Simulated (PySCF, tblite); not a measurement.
# C5H5NO: bond homolysis, EPR parameters

What do calculations give for the bond homolysis, EPR parameters of C5H5NO (`C=C(C#N)C(C)=O`)?

Programs: tblite 0.8.0 and PySCF 2.14.0, with routines of our own; each step states its level. All values are computed. Atoms count from 0.

### Step 1. The starting structure

12 atoms, charge 0, multiplicity 1; geometry from: start built from the parent or by distance geometry.

### Step 2. Geometry optimisation with GFN2-xTB

The job: settings as JSON, then the geometry in Å.

```
{"job": {"kind": "relax", "xc": "GFN2-xTB", "basis": "xTB"}, "charge": 0, "multiplicity": 1}
C     -1.884900    -0.546900    -0.525200
C     -0.795400     0.081800    -0.116400
C     -0.812200     1.382600     0.441300
N     -0.857200     2.479800     0.853100
C      0.518000    -0.658700    -0.174500
C      1.756100     0.045400     0.288200
O      0.582100    -1.790900    -0.654300
H     -2.861300    -0.047800    -0.469700
H     -1.866600    -1.555300    -0.929200
H      1.929900     0.952300    -0.281700
H      1.673300     0.277000     1.354400
H      2.620500    -0.620600     0.162100
```

Started as:

```console
OMP_NUM_THREADS=1 python redox_run.py task.json out
```

One launch serves the whole session: the jobs run in the order shown.

What it wrote:

```text
step      E/eV     max force
  0    -548.35691    3.142
  1    -548.13438   10.442
  2    -548.43723    1.560
  3    -548.43948    1.715
  4    -548.46739    0.232
  5    -548.47173    0.181
  6    -548.47678    0.268
  7    -548.47821    0.121
  8    -548.47940    0.110
  9    -548.48063    0.171
 10    -548.48189    0.132
 11    -548.48286    0.098
 12    -548.48399    0.123
 13    -548.48538    0.165
 14    -548.48678    0.157
 15    -548.48786    0.117
 16    -548.48860    0.091
 17    -548.48909    0.070
 18    -548.48942    0.060
 19    -548.48970    0.048
 20    -548.49007    0.085
 21    -548.49058    0.111
 22    -548.49106    0.086
 23    -548.49135    0.040
 24    -548.49149    0.031
 25    -548.49159    0.038
 26    -548.49166    0.029
 27    -548.49169    0.014
 28    -548.49170    0.008
```

The steps of the relaxation: (the energy doesn't fall at every step)

```
step  energy from step 0 (eV)  largest force (eV/Å)
   0                   0.0000                3.1422
   1                   0.2225               10.4418
   2                  -0.0803                1.5604
   3                  -0.0826                1.7152
   4                  -0.1105                0.2323
   5                  -0.1148                0.1814
   6                  -0.1199                0.2679
   7                  -0.1213                0.1206
   8                  -0.1225                0.1101
   9                  -0.1237                0.1710
  10                  -0.1250                0.1321
  11                  -0.1259                0.0983
  12                  -0.1271                0.1229
  13                  -0.1285                0.1652
  14                  -0.1299                0.1574
  15                  -0.1309                0.1165
  16                  -0.1317                0.0913
  17                  -0.1322                0.0701
  18                  -0.1325                0.0596
  19                  -0.1328                0.0476
  20                  -0.1332                0.0850
  21                  -0.1337                0.1107
  22                  -0.1341                0.0859
  23                  -0.1344                0.0397
  24                  -0.1346                0.0306
  25                  -0.1347                0.0379
  26                  -0.1348                0.0295
  27                  -0.1348                0.0139
  28                  -0.1348                0.0082
```

Distances of close pairs at the start and the end, largest changes first:

```
  bond  before (Å)  after (Å)  change (Å)
 C2–N3       1.173      1.146      -0.027
 C4–O6       1.231      1.205      -0.026
 C0–H7       1.098      1.077      -0.021
 C0–C1       1.323      1.337      +0.014
C5–H11       1.098      1.087      -0.012
 C0–H8       1.086      1.078      -0.008
 C1–C4       1.509      1.504      -0.005
C5–H10       1.094      1.089      -0.005
```

The end geometry stands in the next job.

### Step 3. Harmonic vibrations with GFN2-xTB

The job: settings as JSON, then the geometry in Å.

```
{"job": {"kind": "ir", "xc": "GFN2-xTB", "basis": "xTB"}, "charge": 0, "multiplicity": 1}
C     -1.904767    -0.530240    -0.519955
C     -0.767812     0.042042    -0.111576
C     -0.756561     1.352778     0.421802
N     -0.746284     2.414307     0.854013
C      0.536014    -0.700868    -0.207343
C      1.732895     0.052771     0.294040
O      0.579651    -1.817073    -0.658887
H     -2.856776    -0.029765    -0.465620
H     -1.878674    -1.531215    -0.920250
H      1.845519     0.979584    -0.267192
H      1.589549     0.318512     1.340709
H      2.629642    -0.552205     0.188204
```

What it wrote:

```text
mode    cm-1     km/mol
  1      38.7     14.24
  2     132.6      0.99
  3     150.2     11.76
  4     232.6      5.39
  5     258.8      2.79
  6     382.8      4.29
  7     421.0      0.43
  8     504.6     10.48
  9     554.6      0.59
 10     634.2      5.26
 11     702.2      0.96
 12     739.2      9.20
 13     908.7     10.90
 14     930.6     20.07
 15     992.8     26.45
 16     995.7     13.60
 17    1135.8     94.74
 18    1236.5     93.29
 19    1365.8      1.39
 20    1371.1     48.05
 21    1443.3     15.02
 22    1448.1     12.80
 23    1630.0     27.72
 24    1757.3    307.28
 25    2372.8    135.45
 26    3013.9      4.51
 27    3024.6      3.28
 28    3058.1      9.27
 29    3098.4      1.07
 30    3136.8      4.91
ZPE 225.326  H(298)-E 247.798  G(298)-E 142.349 kJ/mol  S 353.68 J/(mol K)
```

Which atoms move in the most intense modes:

```
cm⁻¹  km/mol                                 atoms
 931    20.1             H8 42 %, H7 33 %, C0 24 %
 993    26.4   H10 26 %, C4 25 %, H9 23 %, C5 17 %
1136    94.7   C4 41 %, H11 16 %, C5 13 %, C1 11 %
1236    93.3                      C1 54 %, C4 19 %
1371    48.0  H9 27 %, H10 27 %, C5 17 %, H11 16 %
1630    27.7                      C1 53 %, C0 40 %
1757   307.3                      C4 60 %, O6 36 %
2373   135.4                      C2 60 %, N3 39 %
```

### Step 4. Single point (C₅H₅NO): PBE0-D3(BJ)/def2-TZVP

Geometry: GFN2-xTB.

Settings changed since step 3:

```diff
@@ -1,2 +1,2 @@
-{"job": {"kind": "ir", "xc": "GFN2-xTB", "basis": "xTB"}, "charge": 0, "multiplicity": 1}
+{"job": {"kind": "sp", "xc": "PBE0", "basis": "def2-TZVP", "d3": "d3bj", "grid": 2}, "charge": 0, "multiplicity": 1}
 C     -1.904767    -0.530240    -0.519955
```

What it wrote:

```text
coarse grid: 10680 points
cycle   1  E = -323.0816258972  dE =  1.100e+00  |g| = 8.776e-01  |ddm| = 2.929e+00
cycle   2  E = -322.4418534909  dE =  6.398e-01  |g| = 1.996e+00  |ddm| = 4.042e+00
cycle   3  E = -323.2329368437  dE = -7.911e-01  |g| = 1.568e-01  |ddm| = 3.198e+00
cycle   4  E = -323.2374031330  dE = -4.466e-03  |g| = 8.509e-02  |ddm| = 1.799e-01
cycle   5  E = -323.2385652886  dE = -1.162e-03  |g| = 4.923e-02  |ddm| = 1.008e-01
cycle   6  E = -323.2390488462  dE = -4.836e-04  |g| = 5.895e-03  |ddm| = 4.929e-02
cycle   7  E = -323.2390547685  dE = -5.922e-06  |g| = 2.710e-03  |ddm| = 5.767e-03
final grid: 105104 points
cycle   8  E = -323.2262433549  dE = -3.428e-05  |g| = 1.341e-02  |ddm| = 9.030e-02
cycle   9  E = -323.2261414146  dE =  1.019e-04  |g| = 2.680e-02  |ddm| = 3.484e-02
cycle  10  E = -323.2262772369  dE = -1.358e-04  |g| = 1.969e-03  |ddm| = 2.523e-02
cycle  11  E = -323.2262779818  dE = -7.449e-07  |g| = 4.106e-04  |ddm| = 2.269e-03
cycle  12  E = -323.2262779905  dE = -8.739e-09  |g| = 3.558e-04  |ddm| = 5.546e-04
cycle  13  E = -323.2262780179  dE = -2.738e-08  |g| = 4.824e-05  |ddm| = 3.143e-04
cycle  14  E = -323.2262780184  dE = -4.970e-10  |g| = 9.396e-06  |ddm| = 7.421e-05
converged SCF energy = -323.2262780184
```

Run time: 37 s. Hardware: 1 thread of Intel Xeon at 2.50GHz, shared host; peak memory 0.7 GiB.

### Step 5. Geometry optimisation with GFN2-xTB

This step treats C₄H₅O radical, labelled `C=[C]C(C)=O` (the label fixes atoms and charge, not where charge and spin sit).

The job: settings as JSON, then the geometry in Å.

```
{"job": {"kind": "relax", "xc": "GFN2-xTB", "basis": "xTB"}, "charge": 0, "multiplicity": 2}
C     -1.888500    -0.536400    -0.525200
C     -0.778500     0.050700    -0.134600
C      0.553500    -0.708500    -0.204200
C      1.730400     0.067400     0.273400
O      0.576400    -1.820900    -0.647500
H     -2.867800    -0.031500    -0.474400
H     -1.878300    -1.525400    -0.931300
H      1.857000     0.988600    -0.262200
H      1.598600     0.311700     1.339500
H      2.620300    -0.554900     0.193500
```

What it wrote:

```text
step      E/eV     max force
  0    -408.93541    1.915
  1    -409.02780    1.196
  2    -409.04734    0.725
  3    -409.05659    0.270
  4    -409.06083    0.276
  5    -409.06581    0.342
  6    -409.07330    0.395
  7    -409.08391    0.424
  8    -409.09388    0.297
  9    -409.10212    0.287
 10    -409.10857    0.243
 11    -409.11268    0.199
 12    -409.11562    0.168
 13    -409.11756    0.114
 14    -409.11898    0.114
 15    -409.12041    0.117
 16    -409.12203    0.121
 17    -409.12385    0.126
 18    -409.12590    0.140
 19    -409.12788    0.117
 20    -409.12918    0.083
 21    -409.12970    0.041
 22    -409.12987    0.035
 23    -409.12996    0.024
 24    -409.13002    0.016
 25    -409.13004    0.010
 26    -409.14397    0.715
 27    -409.15445    0.368
 28    -409.16024    0.303
 29    -409.16237    0.202
 30    -409.16541    0.200
 31    -409.17187    0.432
 32    -409.18037    0.735
 33    -409.19418    0.743
 34    -409.21531    0.771
 35    -409.25564    0.610
 36    -409.29772    0.904
 37    -409.32650    0.780
 38    -409.35334    0.752
 39    -409.37642    0.477
 40    -409.41968    0.701
 41    -409.44079    0.635
 42    -409.47552    0.480
 43    -409.49811    0.542
 44    -409.51412    0.463
 45    -409.52852    0.453
 46    -409.53990    0.294
 47    -409.54916    0.164
 48    -409.55475    0.182
 49    -409.55831    0.198
 50    -409.56206    0.185
 51    -409.56657    0.211
 52    -409.57084    0.187
 53    -409.57364    0.128
 54    -409.57545    0.122
 55    -409.57754    0.119
 56    -409.57996    0.141
 57    -409.58144    0.106
 58    -409.58253    0.103
 59    -409.58318    0.090
 60    -409.58510    0.105
 61    -409.58677    0.122
 62    -409.58906    0.121
 63    -409.59037    0.119
 64    -409.59142    0.091
 65    -409.59256    0.079
 66    -409.59384    0.087
 67    -409.59467    0.069
 68    -409.59498    0.041
 69    -409.59511    0.035
 70    -409.59520    0.028
 71    -409.59528    0.019
 72    -409.59532    0.019
 73    -409.59534    0.018
 74    -409.59536    0.011
 75    -409.59538    0.009
```

Relaxation path: (not every step is listed)

```
step  energy from step 0 (eV)  largest force (eV/Å)
   0                   0.0000                1.9155
   1                  -0.0924                1.1961
   2                  -0.1119                0.7251
   3                  -0.1212                0.2700
   4                  -0.1254                0.2760
   5                  -0.1304                0.3421
   6                  -0.1379                0.3952
   7                  -0.1485                0.4242
   8                  -0.1585                0.2975
  14                  -0.1836                0.1144
  20                  -0.1938                0.0827
  26                  -0.2086                0.7150
  32                  -0.2450                0.7352
  38                  -0.4179                0.7523
  44                  -0.5787                0.4634
  50                  -0.6266                0.1848
  56                  -0.6446                0.1406
  62                  -0.6537                0.1213
  68                  -0.6596                0.0412
  70                  -0.6598                0.0281
  71                  -0.6599                0.0192
  72                  -0.6599                0.0194
  73                  -0.6599                0.0181
  74                  -0.6600                0.0108
  75                  -0.6600                0.0085
```

Distances of close pairs at the start and the end, largest changes first:

```
 bond  before (Å)  after (Å)  change (Å)
C1–C2       1.535      1.391      -0.143
C2–O4       1.198      1.231      +0.034
C0–C1       1.315      1.282      -0.033
C2–C3       1.488      1.519      +0.031
C0–H5       1.103      1.084      -0.019
C3–H7       1.073      1.089      +0.016
C0–H6       1.069      1.085      +0.015
C3–H8       1.102      1.087      -0.015
```

The end geometry stands in the next job.

### Step 6. Vibrational analysis with GFN2-xTB

The job: settings as JSON, then the geometry in Å.

```
{"job": {"kind": "ir", "xc": "GFN2-xTB", "basis": "xTB"}, "charge": 0, "multiplicity": 2}
C     -1.890888    -0.535016    -0.336734
C     -0.621267    -0.635473    -0.479784
C      0.752746    -0.832032    -0.576686
C      1.581496     0.037315     0.353286
O      1.260832    -1.634009    -1.360823
H     -2.491013     0.172700    -0.896605
H     -2.455984    -1.150354     0.354774
H      1.751563     1.002040    -0.122993
H      1.070869     0.202713     1.298357
H      2.543760    -0.437962     0.522985
```

What it wrote:

```text
mode    cm-1     km/mol
  1      28.9      0.74
  2      97.4      1.71
  3     134.3      2.39
  4     314.6      0.15
  5     411.8      7.18
  6     513.8      6.61
  7     593.3      7.08
  8     795.2      1.28
  9     851.0     43.38
 10     851.8     11.48
 11     976.5     20.26
 12     988.5      9.74
 13    1161.5    101.23
 14    1332.2     39.71
 15    1367.4     13.69
 16    1453.8     13.23
 17    1460.1     10.33
 18    1567.5    244.36
 19    1931.0     24.99
 20    2973.0      0.41
 21    2997.3      0.98
 22    3015.2     10.12
 23    3041.5     12.03
 24    3057.7     10.39
ZPE 190.896  H(298)-E 210.555  G(298)-E 110.953 kJ/mol  S 334.07 J/(mol K)
```

The strongest bands and the atoms that carry them (share of the mass-weighted mode):

```
cm⁻¹  km/mol                               atoms
 851    43.4           H5 39 %, H6 36 %, C0 21 %
 976    20.3  H7 39 %, H9 19 %, C3 18 %, C2 16 %
1162   101.2           C2 58 %, H9 12 %, C3 12 %
1332    39.7                    H5 42 %, H6 42 %
1367    13.7  H7 28 %, H9 27 %, H8 25 %, C3 19 %
1454    13.2           H8 52 %, H7 21 %, H9 20 %
1568   244.4                    C2 60 %, O4 37 %
1931    25.0                    C1 64 %, C0 30 %
```

### Step 7. Relaxing the molecule with GFN2-xTB

This step treats CN radical, labelled `[C]#N` (the label fixes atoms and charge, not where charge and spin sit).

The job: settings as JSON, then the geometry in Å.

```
{"job": {"kind": "relax", "xc": "GFN2-xTB", "basis": "xTB"}, "charge": 0, "multiplicity": 2}
C     -0.740300     1.346700     0.416500
N     -0.757000     2.423000     0.831000
```

What it wrote:

```text
step      E/eV     max force
  0    -133.20607    2.227
  1    -133.06928    7.220
  2    -133.22574    0.362
  3    -133.22622    0.056
  4    -133.22623    0.000
```

Step by step: (the energy doesn't fall at every step)

```
step  energy from step 0 (eV)  largest force (eV/Å)
   0                   0.0000                2.2269
   1                   0.1368                7.2199
   2                  -0.0197                0.3622
   3                  -0.0202                0.0557
   4                  -0.0202                0.0000
```

The bond:

```
 bond  before (Å)  after (Å)  change (Å)
C0–N1       1.153      1.136      -0.018
```

The next job starts from the end point, and lists it.

### Step 8. Harmonic vibrations with GFN2-xTB

The job: settings as JSON, then the geometry in Å.

```
{"job": {"kind": "ir", "xc": "GFN2-xTB", "basis": "xTB"}, "charge": 0, "multiplicity": 2}
C     -0.740446     1.354937     0.419708
N     -0.756885     2.414684     0.827810
```

What it wrote:

```text
mode    cm-1     km/mol
  1    2371.6      1.13
ZPE 14.185  H(298)-E 22.862  G(298)-E -37.383 kJ/mol  S 202.06 J/(mol K)
```

Which atoms move in the most intense modes:

```
cm⁻¹  km/mol             atoms
2372     1.1  C0 54 %, N1 46 %
```

### Step 9. Single point (C4H5O radical): PBE0-D3(BJ)/def2-TZVP

Geometry: GFN2-xTB.

The job: settings as JSON, then the geometry in Å.

```
{"job": {"kind": "sp", "xc": "PBE0", "basis": "def2-TZVP", "d3": "d3bj", "grid": 2}, "charge": 0, "multiplicity": 2}
C     -1.890888    -0.535016    -0.336734
C     -0.621267    -0.635473    -0.479784
C      0.752746    -0.832032    -0.576686
C      1.581496     0.037315     0.353286
O      1.260832    -1.634009    -1.360823
H     -2.491013     0.172700    -0.896605
H     -2.455984    -1.150354     0.354774
H      1.751563     1.002040    -0.122993
H      1.070869     0.202713     1.298357
H      2.543760    -0.437962     0.522985
```

What it wrote:

```text
coarse grid: 8536 points
cycle   1  E = -230.2412098263  dE =  7.337e-01  |g| = 5.812e-01  |ddm| = 1.768e+00
cycle   2  E = -229.0187529262  dE =  1.222e+00  |g| = 1.667e+00  |ddm| = 3.360e+00
cycle   3  E = -230.3566328022  dE = -1.338e+00  |g| = 2.239e-01  |ddm| = 3.067e+00
cycle   4  E = -230.3835243559  dE = -2.689e-02  |g| = 8.558e-02  |ddm| = 2.673e-01
cycle   5  E = -230.3873252774  dE = -3.801e-03  |g| = 2.542e-02  |ddm| = 9.726e-02
cycle   6  E = -230.3877366612  dE = -4.114e-04  |g| = 1.599e-02  |ddm| = 3.249e-02
cycle   7  E = -230.3879726532  dE = -2.360e-04  |g| = 8.860e-03  |ddm| = 4.289e-02
cycle   8  E = -230.3880489267  dE = -7.627e-05  |g| = 4.545e-03  |ddm| = 1.142e-02
cycle   9  E = -230.3880724819  dE = -2.356e-05  |g| = 1.544e-03  |ddm| = 7.297e-03
cycle  10  E = -230.3880778064  dE = -5.324e-06  |g| = 9.615e-04  |ddm| = 4.768e-03
final grid: 82904 points
cycle  11  E = -230.3791314938  dE = -2.641e-05  |g| = 7.602e-03  |ddm| = 4.439e-02
cycle  12  E = -230.3790724967  dE =  5.900e-05  |g| = 1.458e-02  |ddm| = 2.059e-02
cycle  13  E = -230.3791536776  dE = -8.118e-05  |g| = 1.616e-03  |ddm| = 1.733e-02
cycle  14  E = -230.3791548005  dE = -1.123e-06  |g| = 3.094e-04  |ddm| = 1.898e-03
cycle  15  E = -230.3791548966  dE = -9.614e-08  |g| = 2.271e-04  |ddm| = 6.247e-04
cycle  16  E = -230.3791549610  dE = -6.441e-08  |g| = 1.192e-04  |ddm| = 4.106e-04
cycle  17  E = -230.3791549968  dE = -3.578e-08  |g| = 6.006e-05  |ddm| = 3.646e-04
cycle  18  E = -230.3791550031  dE = -6.336e-09  |g| = 1.949e-05  |ddm| = 1.570e-04
converged SCF energy = -230.3791550031
```

Wall time 32 s (1 thread of Intel Xeon at 2.50GHz, shared host); peak memory 0.59 GiB.

(Continued in part 2 of 4.)
